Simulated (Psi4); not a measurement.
# C2F4O (trifluoroacetyl fluoride): HF/cc-pVDZ

What is the vertical ionisation energy of C2F4O (trifluoroacetyl fluoride) at HF/cc-pVDZ? 

Program for the calculation: Psi4 1.11.

### 1 The system as given

C2F4O: 7 atoms, total charge 0, spin state singlet. As SMILES, `O=C(F)C(F)(F)F`. The coordinates come from a PBE0-D4/def2-TZVP relaxation.

Bond lengths: O1–C2 1.172 Å, C2–F3 1.326 Å, C2–C4 1.542 Å, C4–F5 1.330 Å, C4–F6 1.330 Å, C4–F7 1.318 Å. Angles: O1–C2–F3 124.0°, O1–C2–C4 126.4°, F3–C2–C4 109.5°, C2–C4–F5 109.8°, C2–C4–F6 109.8°, C2–C4–F7 110.2°, F5–C4–F6 108.7°, F5–C4–F7 109.1°, F6–C4–F7 109.1°.

### 2 The energy at HF/cc-pVDZ

Contents of input.inp:

```
memory 2200 MB

molecule system {
  0 1
  O
  C 1 r2
  F 2 r3 1 a3
  C 2 r4 1 a4 3 d4
  F 4 r5 2 a5 1 d5
  F 4 r6 5 a6 2 d6
  F 4 r7 5 a7 6 d7

  r2 = 1.172007
  r3 = 1.325825
  a3 = 124.03639
  r4 = 1.54187
  a4 = 126.444
  d4 = 179.97826
  r5 = 1.329569
  a5 = 109.82491
  d5 = 120.48043
  r6 = 1.329637
  a6 = 108.69957
  d6 = -120.14246
  r7 = 1.318381
  a7 = 109.13886
  d7 = -118.93529
  units angstrom
  symmetry c1
}

set puream true
set e_convergence 1e-09
set d_convergence 1e-08
set scf_type pk

e, wfn = energy("hf/cc-pVDZ", return_wfn=True)
oeprop(wfn, "MULLIKEN_CHARGES", "LOWDIN_CHARGES", "DIPOLE", title="HF")
```

On the command line:

```console
psi4 input.inp input.out -n 1
```

input.out:

```text
[...]
  Running in c1 symmetry.
[...]
  Nuclear repulsion =  336.982293346171559
[...]
  Multiplicity = 1
[...]
  Nalpha       = 28
  Nbeta        = 28
[...]
    Number of basis functions: 98
[...]
   @RHF iter   1:  -548.19362068325768   -6.17303e-01   7.15022e-03 DIIS/ADIIS
[...]
   @RHF iter  13:  -548.38566349725102   -3.41061e-13   3.50147e-09 DIIS
[...]
    Orbital Energies [Eh]
    ---------------------
    Doubly Occupied:
       1A    -26.382237     2A    -26.382218     3A    -26.381611
       4A    -26.380351     5A    -20.637825     6A    -11.558647
       7A    -11.477320     8A     -1.782309     9A     -1.711755
      10A     -1.682207    11A     -1.681183    12A     -1.488242
      13A     -1.067320    14A     -0.938119    15A     -0.873783
      16A     -0.868250    17A     -0.860426    18A     -0.771067
      19A     -0.764566    20A     -0.745204    21A     -0.736781
      22A     -0.733819    23A     -0.699673    24A     -0.698139
      25A     -0.681601    26A     -0.641115    27A     -0.585194
      28A     -0.534443
[...]
  @RHF Final Energy:  -548.38566349725102
   => Energetics <=
    Nuclear Repulsion Energy =            336.9822933461715593
    One-Electron Energy =               -1431.2450985583880083
    Two-Electron Energy =                 545.8771417149653189
    Total Energy =                       -548.3856634972510165
[...]
 Multipole Moments:
 ------------------------------------------------------------------------------------
     Multipole            Electronic (a.u.)      Nuclear  (a.u.)        Total (a.u.)
 ------------------------------------------------------------------------------------
 L = 1.  Multiply by 2.5417464519 to convert [e a0] to [Debye]
 Dipole X            :          0.0000942           -0.0005782           -0.0004840
 Dipole Y            :          0.7666393           -0.7227778            0.0438615
 Dipole Z            :          1.9343773           -1.6645755            0.2698018
 Magnitude           :                                                    0.2733443
[...]
  Mulliken Charges: (a.u.)
   Center  Symbol    Alpha    Beta     Spin     Total
       1     O     4.11531  4.11531  0.00000 -0.23063
       2     C     2.80131  2.80131  0.00000  0.39739
       3     F     4.61844  4.61844  0.00000 -0.23687
       4     C     2.60039  2.60039  0.00000  0.79921
       5     F     4.62442  4.62442  0.00000 -0.24884
       6     F     4.62447  4.62447  0.00000 -0.24894
       7     F     4.61566  4.61566  0.00000 -0.23132
   Total alpha = 28.00000, Total beta = 28.00000, Total charge = -0.00000
  Lowdin Charges: (a.u.)
[...]
```

It took 6.9 s on 1 thread of AMD EPYC 7R43 (Zen 3), shared host; peak memory 0.38 GiB.

### 3 The doublet cation

Contents of job.in:

```
memory 2200 MB

molecule system {
  1 2
  O
  C 1 1.172007
  F 2 1.325825 1 124.03639
  C 2 1.54187 1 126.444 3 179.97826
  F 4 1.329569 2 109.82491 1 120.48043
  F 4 1.329637 5 108.69957 2 -120.14246
  F 4 1.318381 5 109.13886 6 -118.93529
  symmetry c1
  no_reorient
  no_com
}

set basis cc-pVDZ
set reference uhf
set puream true
set e_convergence 1e-09
set d_convergence 1e-08
set scf_type pk
set maxiter 100

e, wfn = energy('hf', return_wfn=True)
```

On the command line:

```console
psi4 -n 1 job.in job.out
```

job.out:

```text
[...]
  Running in c1 symmetry.
[...]
  Nuclear repulsion =  336.982293346171559
[...]
  Multiplicity = 2
[...]
  Nalpha       = 28
  Nbeta        = 27
[...]
    Number of basis functions: 98
[...]
   @UHF iter   1:  -547.59800203891928   -2.16844e-02   8.25123e-03 ADIIS/DIIS
[...]
   @UHF iter  22:  -547.95170337079435   -9.77707e-12   7.92605e-09 DIIS
[...]
   @S^2 Observed:                7.723048170E-01
[...]
    Orbital Energies [Eh]
    ---------------------
    Alpha Occupied:
       1A    -26.701379     2A    -26.600087     3A    -26.600070
       4A    -26.598796     5A    -21.117018     6A    -11.820854
       7A    -11.812670     8A     -2.036733     9A     -1.995142
      10A     -1.950149    11A     -1.896809    12A     -1.894392
      13A     -1.349855    14A     -1.225992    15A     -1.180898
      16A     -1.154891    17A     -1.104811    18A     -1.077523
      19A     -1.068234    20A     -1.051049    21A     -1.014922
      22A     -0.994435    23A     -0.952923    24A     -0.951256
      25A     -0.908647    26A     -0.907662    27A     -0.890427
      28A     -0.870843
    Alpha Virtual:
[...]
  @UHF Final Energy:  -547.95170337079435
   => Energetics <=
    Nuclear Repulsion Energy =            336.9822933461715593
    One-Electron Energy =               -1415.8944535230261863
    Two-Electron Energy =                 530.9604568060603924
    Total Energy =                       -547.9517033707943483
  UHF NO Occupations:
  HONO-2 :   26  A 1.9966193
  HONO-1 :   27  A 1.9946090
[...]
 Multipole Moments:
 ------------------------------------------------------------------------------------
     Multipole            Electronic (a.u.)      Nuclear  (a.u.)        Total (a.u.)
 ------------------------------------------------------------------------------------
 L = 1.  Multiply by 2.5417464519 to convert [e a0] to [Debye]
 Dipole X            :         -0.0004561           -0.0005782           -0.0010343
 Dipole Y            :         -0.4384257           -0.7227778           -1.1612035
 Dipole Z            :          0.1907051           -1.6645755           -1.4738704
 Magnitude           :                                                    1.8763498
[...]
```

Run time: 8.1 s. Hardware: 1 thread of AMD EPYC 7R43 (Zen 3), shared host; peak memory 0.37 GiB.

### 4 What came out

At HF/cc-pVDZ:

```
                                          quantity          value
                       singlet C2F4O: total energy  -548.38566 Eh
                      singlet C2F4O: dipole moment         0.69 D
                        singlet C2F4O: HOMO energy      -14.54 eV
                        singlet C2F4O: LUMO energy        2.95 eV
                      singlet C2F4O: HOMO–LUMO gap       17.49 eV
                      doublet cation: total energy  -547.95170 Eh
doublet cation: HOMO energy (highest over α and β)      -23.70 eV
 doublet cation: LUMO energy (lowest over α and β)       -9.30 eV
                              doublet cation: ⟨S²⟩          0.772
vertical ionisation energy (to the doublet cation)      11.809 eV
```

**Reading.** Removing an electron at fixed nuclei costs 11.81 eV (272 kcal/mol). The negative HOMO energy of the first species, 14.54 eV, lies 2.73 eV above that difference.
